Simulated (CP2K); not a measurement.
# CH7B2N (SMILES BBNC): a chain of runs

Aim: a structure relaxation (AM1), then the harmonic vibrations of CH7B2N. 

The calculation is run with CP2K 2026.2.

3 further runs of the same task are left out: 1 that didn't finish, 2 set aside as unsound or not needed.

## 1. The molecule

The species is CH7B2N (11 atoms), meant as a singlet with charge 0. As SMILES, `BBNC`. All atoms were displaced at random from a relaxed shape. The run starts from this shape.

Bond lengths: B1–B2 1.654 Å, B2–N3 1.400 Å, N3–C4 1.382 Å, B1–H5 1.166 Å, B1–H6 1.203 Å, B2–H7 1.164 Å, N3–H8 1.040 Å, C4–H9 1.080 Å, C4–H10 1.135 Å, C4–H11 1.101 Å. Some angles: B1–B2–N3 122.2°, B2–N3–C4 130.2°, B1–B2–H7 117.8°, N3–B2–H7 120.0°, B2–B1–H5 122.1°, B2–B1–H6 122.9°, B2–N3–H8 119.1°, C4–N3–H8 110.6°, N3–C4–H9 112.6°, N3–C4–H10 111.6°.

## 2. A geometry optimisation at AM1 (run 1)

Input file job.inp:

```
&GLOBAL
  PROJECT job
  RUN_TYPE GEO_OPT
  PRINT_LEVEL LOW
&END GLOBAL

&FORCE_EVAL
  METHOD QUICKSTEP
  &DFT
    CHARGE 0
    MULTIPLICITY 1
    &QS
      METHOD AM1
      EPS_DEFAULT 1.0E-10
      &SE
        &COULOMB
          CUTOFF [angstrom] 50
          RC_RANGE [angstrom] 0
        &END COULOMB
        &EXCHANGE
          CUTOFF [angstrom] 50
          RC_RANGE [angstrom] 0
        &END EXCHANGE
      &END SE
    &END QS
    &POISSON
      PERIODIC NONE
      POISSON_SOLVER ANALYTIC
    &END POISSON
    &SCF
      SCF_GUESS ATOMIC
      EPS_SCF 1.0E-07
      MAX_SCF 100
      ADDED_MOS 2
      &DIAGONALIZATION
        ALGORITHM STANDARD
      &END DIAGONALIZATION
      &MIXING
        METHOD DIRECT_P_MIXING
        ALPHA 0.4
      &END MIXING
    &END SCF
    &PRINT
      &MOMENTS
        PERIODIC F
        REFERENCE COM
        MAX_MOMENT 1
      &END MOMENTS
      &MULLIKEN OFF
      &END MULLIKEN
      &HIRSHFELD OFF
      &END HIRSHFELD
    &END PRINT
  &END DFT
  &SUBSYS
    &CELL
      ABC [angstrom] 11.6 12.7 11.6
      PERIODIC NONE
    &END CELL
    &COORD
      SCALED T
      B    0.44138539   0.60910319   0.53311233
      B    0.49765659   0.52204594   0.44322776
      N    0.54666866   0.42755894   0.48159457
      C    0.56147263   0.38942445   0.59217560
      H    0.34386177   0.60863760   0.55732259
      H    0.49227841   0.68643437   0.56455698
      H    0.49761547   0.54242957   0.34541276
      H    0.57768013   0.37402421   0.42126974
      H    0.52137987   0.31356563   0.60475129
      H    0.65613823   0.38361941   0.61597276
      H    0.52834478   0.44726280   0.65458724
    &END COORD
  &END SUBSYS
&END FORCE_EVAL

&MOTION
  &GEO_OPT
    OPTIMIZER LBFGS
    MAX_ITER 100
    MAX_FORCE 1.0E-04
    RMS_FORCE 6.7E-05
  &END GEO_OPT
  &PRINT
    &TRAJECTORY
      &EACH
        GEO_OPT 1
      &END EACH
    &END TRAJECTORY
    &FORCES ON
      &EACH
        GEO_OPT 1
      &END EACH
    &END FORCES
    &RESTART OFF
    &END RESTART
    &RESTART_HISTORY OFF
    &END RESTART_HISTORY
  &END PRINT
&END MOTION
```

Launch:

```
$ OMP_NUM_THREADS=1 cp2k.psmp -i job.inp -o job.out
```

What it wrote:

```text
CP2K| version string:                                       CP2K version 2026.2
[...]
 GLOBAL| Method name                                                        CP2K
[...]
 GLOBAL| Run type                                                        GEO_OPT
[...]
                             - Atoms:                                         11
[...]
                             - Spherical basis functions:                     23
[...]
 Number of electrons:                                                         22
[...]
     1 P_Mix/Diag. 0.40E+00    0.0     0.83189027       -14.0652170380 -1.41E+01
[...]
  *** SCF run converged in    17 steps ***
[...]
 ENERGY| Total FORCE_EVAL ( QS ) energy [hartree]            -20.946908968292146
[...]
 OPT| Step number                                                              1
[...]
 OPT| Total energy [hartree]                                      -20.9574329094
[...]
 OPT| Step number                                                             30
[...]
 OPT| Total energy [hartree]                                      -20.9629383677
[...]
 OPT| Step number                                                             31
[...]
 OPT| Total energy [hartree]                                      -20.9629385482
[...]
 ***                    GEOMETRY OPTIMIZATION COMPLETED                      ***
[...]
     8 DIIS/Diag.  0.43E-07    0.0     0.00000005       -20.9629385482 -2.91E-13
  *** SCF run converged in     8 steps ***
  Core-core repulsion energy [eV]:                           1282.47477862815731
  Core Hamiltonian energy [eV]:                              -855.55169604044568
  Two-electron integral energy [eV]:                        -1994.70730036973237
  Electronic energy [eV]:                                   -1852.90534622531209
  Total energy [eV]:                                         -570.43056759715466
  Atomic reference energy [eV]:                               570.32820219577422
  Heat of formation [kcal/mol]:                                -2.36060242189467
[...]
 SE_DIPOLE| Moment [Debye]         -0.80872015       1.61644676      -0.57425728
 SE_DIPOLE| Derivative [a.u.]       0.00000000       0.00000000       0.00000000
 ENERGY| Total FORCE_EVAL ( QS ) energy [hartree]            -20.962938548225118
[...]
```

It took 1.5 s on 1 thread of AMD EPYC 9R45 (Zen 5), shared host; peak memory 0.19 GiB.

Steps, from the record of the run:

| step | energy from the first frame kept (eV) | largest force (eV/Å) |
| --- | --- | --- |
| 1 | 0.0000 | 1.0742 |
| 3 | -0.0770 | 0.5917 |
| 5 | -0.1263 | 0.4970 |
| 7 | -0.1408 | 0.2076 |
| 9 | -0.1461 | 0.2220 |
| 11 | -0.1473 | 0.0597 |
| 13 | -0.1480 | 0.1886 |
| 15 | -0.1485 | 0.0363 |
| 17 | -0.1489 | 0.0554 |
| 19 | -0.1493 | 0.0392 |
| 21 | -0.1496 | 0.0756 |
| 23 | -0.1497 | 0.0165 |
| 25 | -0.1498 | 0.0238 |
| 27 | -0.1498 | 0.0084 |
| 29 | -0.1498 | 0.0293 |
| 31 | -0.1498 | 0.0055 |
| 32 | -0.1498 | 0.0055 |

After the run. Bond lengths: B1–B2 1.559 Å, B2–N3 1.345 Å, N3–C4 1.431 Å, B1–H5 1.191 Å, B1–H6 1.191 Å, B2–H7 1.204 Å, N3–H8 0.989 Å, C4–H9 1.124 Å, C4–H10 1.124 Å, C4–H11 1.122 Å. Some angles: B1–B2–N3 128.5°, B2–N3–C4 126.5°, B1–B2–H7 114.0°, N3–B2–H7 117.5°, B2–B1–H5 120.2°, B2–B1–H6 120.2°, B2–N3–H8 118.5°, C4–N3–H8 115.0°, N3–C4–H9 110.6°, N3–C4–H10 110.6°.

## 3. The harmonic vibrations at AM1 (run 2)

Input file qs.inp:

```
&GLOBAL
  PROJECT qs
  RUN_TYPE VIBRATIONAL_ANALYSIS
  PRINT_LEVEL LOW
&END

&FORCE_EVAL
  METHOD Quickstep
  &DFT
    &QS
      METHOD AM1
      EPS_DEFAULT 1.0E-10
      &SE
        &COULOMB
          CUTOFF [angstrom] 50
          RC_RANGE [angstrom] 0
        &END
        &EXCHANGE
          CUTOFF [angstrom] 50
          RC_RANGE [angstrom] 0
        &END
      &END
    &END
    &POISSON
      PERIODIC NONE
      POISSON_SOLVER ANALYTIC
    &END
    &SCF
      SCF_GUESS ATOMIC
      EPS_SCF 1.0E-08
      MAX_SCF 100
      ADDED_MOS 2
      &DIAGONALIZATION
        ALGORITHM STANDARD
      &END
      &MIXING
        METHOD DIRECT_P_MIXING
        ALPHA 0.4
      &END
    &END
    &PRINT
      &MOMENTS
        PERIODIC F
        REFERENCE COM
        MAX_MOMENT 1
      &END
      &MULLIKEN OFF
      &END
      &HIRSHFELD OFF
      &END
    &END
  &END
  &SUBSYS
    &CELL
      ABC 11.6 12.7 11.6
      PERIODIC NONE
    &END
    &COORD
      SCALED T
      B    0.44314957   0.61081685   0.52590069
      B    0.49694284   0.52500606   0.44624802
      N    0.54748724   0.43380976   0.47646112
      C    0.56277836   0.39480756   0.59120578
      H    0.34307129   0.60845315   0.54851069
      H    0.49963810   0.68382157   0.55683681
      H    0.49124362   0.54519969   0.34499414
      H    0.57778336   0.38759732   0.41483991
      H    0.51954621   0.31617843   0.60154147
      H    0.65692871   0.38499630   0.61139491
      H    0.52436405   0.45120929   0.65500586
    &END
  &END
&END

&VIBRATIONAL_ANALYSIS
  DX 0.01
  INTENSITIES T
  NPROC_REP 1
  &PRINT
    &PROGRAM_RUN_INFO ON
    &END
  &END
&END
```

Launch:

```
$ OMP_NUM_THREADS=1 cp2k.psmp -i qs.inp > qs.out 2>&1
```

What it wrote:

```text
CP2K| version string:                                       CP2K version 2026.2
[...]
 GLOBAL| Method name                                                        CP2K
[...]
 GLOBAL| Run type                                           VIBRATIONAL_ANALYSIS
[...]
                             - Atoms:                                         11
[...]
                             - Spherical basis functions:                     23
[...]
  Dipole moment [Debye]
    X=   -0.00010988 Y=    0.00027670 Z=   -0.00150790     Total=     0.00153701
 VIB|
[...]
 VIB|Frequency (cm^-1)  8.9480433667E+01    1.7713516712E+02    2.3945498660E+02
 VIB|IR int (KM/Mole)   1.4314485614E-02    3.8802764574E-01    6.5413549372E-01
[...]
 VIB|Frequency (cm^-1)  3.0129627110E+03    3.0985203493E+03    3.1933317248E+03
 VIB|IR int (KM/Mole)   8.5244226189E-01    2.7208539448E-01    5.4942859048E+01
[...]
 VIB|Frequency (cm^-1)  3.2015881189E+03    3.2791811034E+03    3.5043866254E+03
 VIB|IR int (KM/Mole)   5.0546491099E+01    9.0988382032E+01    6.1834068504E+01
[...]
```

Wall time 2.1 s (1 thread of AMD EPYC 9R45 (Zen 5), shared host); peak memory 0.19 GiB.

## 4. Outcome

| quantity | value |
| --- | --- |
| run 1, AM1: total energy at the end | -20.96294 Eh |
| run 1, AM1: dipole moment | 1.90 D |
| run 1, AM1: heat of formation | -2.4 kcal/mol |
| run 2, AM1: lowest harmonic wavenumber | 89 cm⁻¹ |
| run 2, AM1: highest harmonic wavenumber | 3504 cm⁻¹ |
| run 2, AM1: zero-point energy | 243.5 kJ/mol |

The optimisation (run 1, AM1) took 31 steps. All 27 modes (run 2, AM1) are real, so the shape is a minimum at this level.
